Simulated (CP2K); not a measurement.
# PM3 run of GaHCl2O (SMILES [OH][Ga]([Cl])[Cl]), part 2 of 2

CP2K 2026.2. Earlier steps stand in the parts before.

### 3 The distorted shape at the same level

molecule.pdb reads:

```
HETATM    1 O    MOL A   1       0.589   1.113   0.492  1.00  0.00           O
HETATM    2 Ga   MOL A   1       0.453  -0.636   0.303  1.00  0.00          GA
HETATM    3 Cl   MOL A   1       1.835  -1.876   1.304  1.00  0.00          CL
HETATM    4 Cl   MOL A   1      -1.073  -1.478  -0.910  1.00  0.00          CL
HETATM    5 H    MOL A   1      -0.415   1.837  -0.246  1.00  0.00           H
END
```

run.inp reads:

```
&GLOBAL
    PROJECT run
    RUN_TYPE ENERGY
    PRINT_LEVEL MEDIUM
&END

&FORCE_EVAL
    METHOD QS
    &DFT
        &QS
            METHOD PM3
            EPS_DEFAULT 1.0E-10
            &SE
                &COULOMB
                    CUTOFF [angstrom] 50
                    RC_RANGE [angstrom] 0
                &END
                &EXCHANGE
                    CUTOFF [angstrom] 50
                    RC_RANGE [angstrom] 0
                &END
            &END
        &END
        &POISSON
            PERIODIC NONE
            POISSON_SOLVER ANALYTIC
        &END
        &SCF
            SCF_GUESS ATOMIC
            EPS_SCF 1.0E-07
            MAX_SCF 30
            &OT
                MINIMIZER DIIS
                PRECONDITIONER FULL_SINGLE_INVERSE
            &END
            &OUTER_SCF
                EPS_SCF 1.0E-07
                MAX_SCF 5
            &END
        &END
        &PRINT
            &MOMENTS
                PERIODIC F
                REFERENCE COM
                MAX_MOMENT 1
            &END
            &MO_CUBES
                NLUMO 1
                NHOMO -1
                WRITE_CUBE F
            &END
            &HIRSHFELD OFF
            &END
        &END
    &END
    &SUBSYS
        &CELL
            ABC 14.9 15.7 14.2
            PERIODIC NONE
        &END
        &TOPOLOGY
            COORD_FILE_NAME molecule.pdb
            COORD_FILE_FORMAT PDB
            CONN_FILE_FORMAT OFF
            &CENTER_COORDINATES
            &END
        &END
    &END
&END
```

Command:

```sh
$ OMP_NUM_THREADS=1 cp2k.psmp -i run.inp -o run.out
```

The log of the run:

```text
CP2K| version string:                                       CP2K version 2026.2
 CP2K| Input file name                                                   run.inp

 GLOBAL| Basis set file name                                           BASIS_SET
 GLOBAL| Potential file name                                           POTENTIAL
 GLOBAL| Coordinate file name                                       molecule.pdb
 GLOBAL| Method name                                                        CP2K
 GLOBAL| Project name                                                        run
 GLOBAL| Run type                                                         ENERGY
 GLOBAL| FFT library                                                       FFTW3
 GLOBAL| Diagonalization library                                       ScaLAPACK
 GLOBAL| Global print level                                               MEDIUM
 GLOBAL| Total number of message passing processes                             1
 GLOBAL| Number of threads for this process                                    1
 GLOBAL| CPU model name                     Intel(R) Xeon(R) Processor @ 2.70GHz

 CELL| Volume [angstrom^3]:                                          3321.806000
 CELL| Vector a [angstrom]:      14.900     0.000     0.000   |a| =    14.900000
 CELL| Vector b [angstrom]:       0.000    15.700     0.000   |b| =    15.700000
 CELL| Vector c [angstrom]:       0.000     0.000    14.200   |c| =    14.200000
 CELL| Angle (b,c), alpha [degree]:                                    90.000000
 CELL| Angle (a,c), beta  [degree]:                                    90.000000
 CELL| Angle (a,b), gamma [degree]:                                    90.000000
 CELL| Numerically orthorhombic:                                             YES
 CELL| Periodicity                                                          NONE

                                   2008 - 2015

 SEMIEMPIRICAL|                             Coulomb Integral cutoff/taper values
 SEMIEMPIRICAL| Cutoff [a.u.]                                             94.486
 SEMIEMPIRICAL| Taper  [a.u.]                                             94.486
 SEMIEMPIRICAL| Range  [a.u.]                                              0.000

 SEMIEMPIRICAL|                            Exchange Integral cutoff/taper values
 SEMIEMPIRICAL| Cutoff [a.u.]                                             94.486
 SEMIEMPIRICAL| Taper  [a.u.]                                             94.486
 SEMIEMPIRICAL| Range  [a.u.]                                              0.000

 ATOMIC KIND INFORMATION

  1. Atomic kind: O                                     Number of atoms:       1

     Orbital Basis Set                                             Oxygen_STO-6G

       Number of orbital shell sets:                                           2
       Number of orbital shells:                                               2
       Number of primitive Cartesian functions:                               12
       Number of Cartesian basis functions:                                    4
       Number of spherical basis functions:                                    4
       Norm type:                                                              2

     AE Potential information for                                         Oxygen
       Gaussian exponent of the core charge distribution:               3.753049
       Electronic configuration (s p d ...):                       2   4   0   0

  2. Atomic kind: GA                                    Number of atoms:       1

     Orbital Basis Set                                            Gallium_STO-6G

       Number of orbital shell sets:                                           2
       Number of orbital shells:                                               2
       Number of primitive Cartesian functions:                               12
       Number of Cartesian basis functions:                                    4
       Number of spherical basis functions:                                    4
       Norm type:                                                              2

     AE Potential information for                                        Gallium
       Gaussian exponent of the core charge distribution:               1.259763
       Electronic configuration (s p d ...):                       2   1   0   0

  3. Atomic kind: CL                                    Number of atoms:       2

     Orbital Basis Set                                           Chlorine_STO-6G

       Number of orbital shell sets:                                           2
       Number of orbital shells:                                               2
       Number of primitive Cartesian functions:                               12
       Number of Cartesian basis functions:                                    4
       Number of spherical basis functions:                                    4
       Norm type:                                                              2

     AE Potential information for                                       Chlorine
       Gaussian exponent of the core charge distribution:               2.040608
       Electronic configuration (s p d ...):                       2   5   0   0

  4. Atomic kind: H                                     Number of atoms:       1

     Orbital Basis Set                                           Hydrogen_STO-6G

[... 91 lines left out ...]
  Step     Update method      Time    Convergence         Total energy    Change
[... 14 lines left out ...]
  Total energy [eV]:                                        -1001.84115065488652
[... 1 line left out ...]
  Atomic reference energy [eV]:                              1000.32579011699397
  Heat of formation [kcal/mol]:                               -34.94504693533315

  outer SCF iter =    1 RMS gradient =   0.37E-02 energy =        -36.8169864471

  ----------------------------------- OT ---------------------------------------
  Minimizer      : DIIS                : direct inversion
                                         in the iterative subspace
                                         using   7 DIIS vectors
                                         safer DIIS on
  Preconditioner : FULL_SINGLE_INVERSE : inversion of
                                         H + eS - 2*(Sc)(c^T*H*c+const)(Sc)^T
  Precond_solver : DEFAULT
  stepsize       :    0.08000000                  energy_gap     :    0.08000000
  eps_taylor     :   0.10000E-15                  max_taylor     :             4
  ----------------------------------- OT ---------------------------------------

  Step     Update method      Time    Convergence         Total energy    Change
  ------------------------------------------------------------------------------
     1 OT DIIS     0.80E-01    0.0     0.00599408       -36.8180446660 -1.06E-03
     2 OT DIIS     0.80E-01    0.0     0.00497543       -36.8185680131 -5.23E-04
     3 OT DIIS     0.80E-01    0.0     0.00387543       -36.8192107314 -6.43E-04
[... 26 lines of this table left out ...]
    30 OT DIIS     0.80E-01    0.0     0.00000024       -36.8205774622 -3.68E-12

  Leaving inner SCF loop after reaching    30 steps.

  Core-core repulsion energy [eV]:                           1014.59566368845265
  Core Hamiltonian energy [eV]:                             -1566.86774294402562
  Two-electron integral energy [eV]:                         -899.33357577778156
  Electronic energy [eV]:                                   -2016.53453083291629

  Total energy [eV]:                                        -1001.93886714446353

  Atomic reference energy [eV]:                              1000.32579011699397
  Heat of formation [kcal/mol]:                               -37.19844289572420

  outer SCF iter =    2 RMS gradient =   0.24E-06 energy =        -36.8205774622

  ----------------------------------- OT ---------------------------------------
  Minimizer      : DIIS                : direct inversion
                                         in the iterative subspace
                                         using   7 DIIS vectors
                                         safer DIIS on
  Preconditioner : FULL_SINGLE_INVERSE : inversion of
                                         H + eS - 2*(Sc)(c^T*H*c+const)(Sc)^T
  Precond_solver : DEFAULT
  stepsize       :    0.08000000                  energy_gap     :    0.08000000
  eps_taylor     :   0.10000E-15                  max_taylor     :             4
  ----------------------------------- OT ---------------------------------------

  Step     Update method      Time    Convergence         Total energy    Change
  ------------------------------------------------------------------------------
     1 OT DIIS     0.80E-01    0.0     0.00000018       -36.8205774622 -3.25E-12
     2 OT DIIS     0.80E-01    0.0     0.00000016       -36.8205774622 -5.04E-13
     3 OT DIIS     0.80E-01    0.0     0.00000012       -36.8205774622 -1.29E-12
     4 OT DIIS     0.80E-01    0.0     0.00000008       -36.8205774622 -8.88E-13

  *** SCF run converged in     4 steps ***

  Core-core repulsion energy [eV]:                           1014.59566368845265
  Core Hamiltonian energy [eV]:                             -1566.86774798063834
  Two-electron integral energy [eV]:                         -899.33356570487922
  Electronic energy [eV]:                                   -2016.53453083307795

  Total energy [eV]:                                        -1001.93886714462519

  Atomic reference energy [eV]:                              1000.32579011699397
  Heat of formation [kcal/mol]:                               -37.19844289945169

  outer SCF iter =    3 RMS gradient =   0.81E-07 energy =        -36.8205774622
  outer SCF loop converged in   3 iterations or   64 steps

 POPULATION ANALYSIS

  # Atom   Element   Kind        Atomic population                    Net charge
       1      O         1                 6.563448                     -0.563448
       2      GA        2                 1.912053                      1.087947
       3      CL        3                 7.344502                     -0.344502
       4      CL        3                 7.419423                     -0.419423
       5      H         4                 0.760575                      0.239425
 # Total charge                          24.000000                     -0.000000

 SE_DIPOLE| Dipole type                                             non-periodic
 SE_DIPOLE| Moment [a.u.]           0.31989642      -0.90460672       0.20240933
 SE_DIPOLE| Moment [Debye]          0.81309551      -2.29928072       0.51447316
 SE_DIPOLE| Derivative [a.u.]       0.00000000       0.00000000       0.00000000

 *** WARNING in qs_scf_post_se.F:140 :: Printing of MO cube files not ***
 *** implemented for Semi-Empirical method.                           ***

 ENERGY| Total FORCE_EVAL ( QS ) energy [hartree]            -36.820577462223355

 MEMORY| Estimated peak process memory [MiB]                                 187

 -------------------------------------------------------------------------------
 ----                             MULTIGRID INFO                            ----
 -------------------------------------------------------------------------------
 total grid count     :          1806              cutoff [a.u.]            1.00

 -------------------------------------------------------------------------------
 -                                                                             -
 -                                T I M I N G                                  -
 -                                                                             -
 -------------------------------------------------------------------------------
 SUBROUTINE                       CALLS  ASD         SELF TIME        TOTAL TIME
                                MAXIMUM       AVERAGE  MAXIMUM  AVERAGE  MAXIMUM
 CP2K                                 1  1.0    0.005    0.005    0.679    0.679
 qs_energies                          1  2.0    0.000    0.000    0.665    0.665
 scf_env_do_scf                       1  3.0    0.000    0.000    0.660    0.660
 scf_env_do_scf_inner_loop           64  4.0    0.007    0.007    0.637    0.637
 qs_scf_new_mos                      64  5.0    0.001    0.001    0.570    0.570
 qs_scf_loop_do_ot                   64  6.0    0.001    0.001    0.569    0.569
 ot_scf_mini                         64  7.0    0.001    0.001    0.544    0.544
 dbcsr_multiply_generic            1487 10.3    0.031    0.031    0.489    0.489
 ot_mini                             64  8.0    0.001    0.001    0.370    0.370
 qs_ot_get_derivative                64  9.0    0.000    0.000    0.320    0.320
 make_m2s                          2974 11.3    0.017    0.017    0.244    0.244
 make_images                       2974 12.3    0.032    0.032    0.152    0.152
 qs_ot_get_derivative_taylor         35 10.0    0.001    0.001    0.151    0.151
 qs_ot_get_p                         67  7.9    0.001    0.001    0.130    0.130
 multiply_cannon                   1487 11.3    0.052    0.052    0.104    0.104
 -------------------------------------------------------------------------------

 -------------------------------------------------------------------------------
```

It took 1.9 s on 1 thread of Intel Xeon at 2.70GHz, shared host; peak memory 0.29 GiB.

### 4 Outcome

The summary covers parts 1 to 2.

At PM3:

| quantity | value |
| --- | --- |
| first shape: total energy | -36.90763 Eh |
| first shape: dipole moment | 1.77 D |
| first shape: heat of formation | -91.8 kcal/mol |
| distorted shape: total energy | -36.82058 Eh |
| distorted shape: dipole moment | 2.49 D |
| distorted shape: heat of formation | -37.2 kcal/mol |
| energy change with the O1–H5 bond stretched from 0.960 to 1.441 Å | 2.369 eV |

In words: With the O1–H5 bond stretched from 0.960 to 1.441 Å the energy rises by 2.37 eV (229 kJ/mol). The first shape isn't relaxed at this level, so the change isn't measured from a minimum.
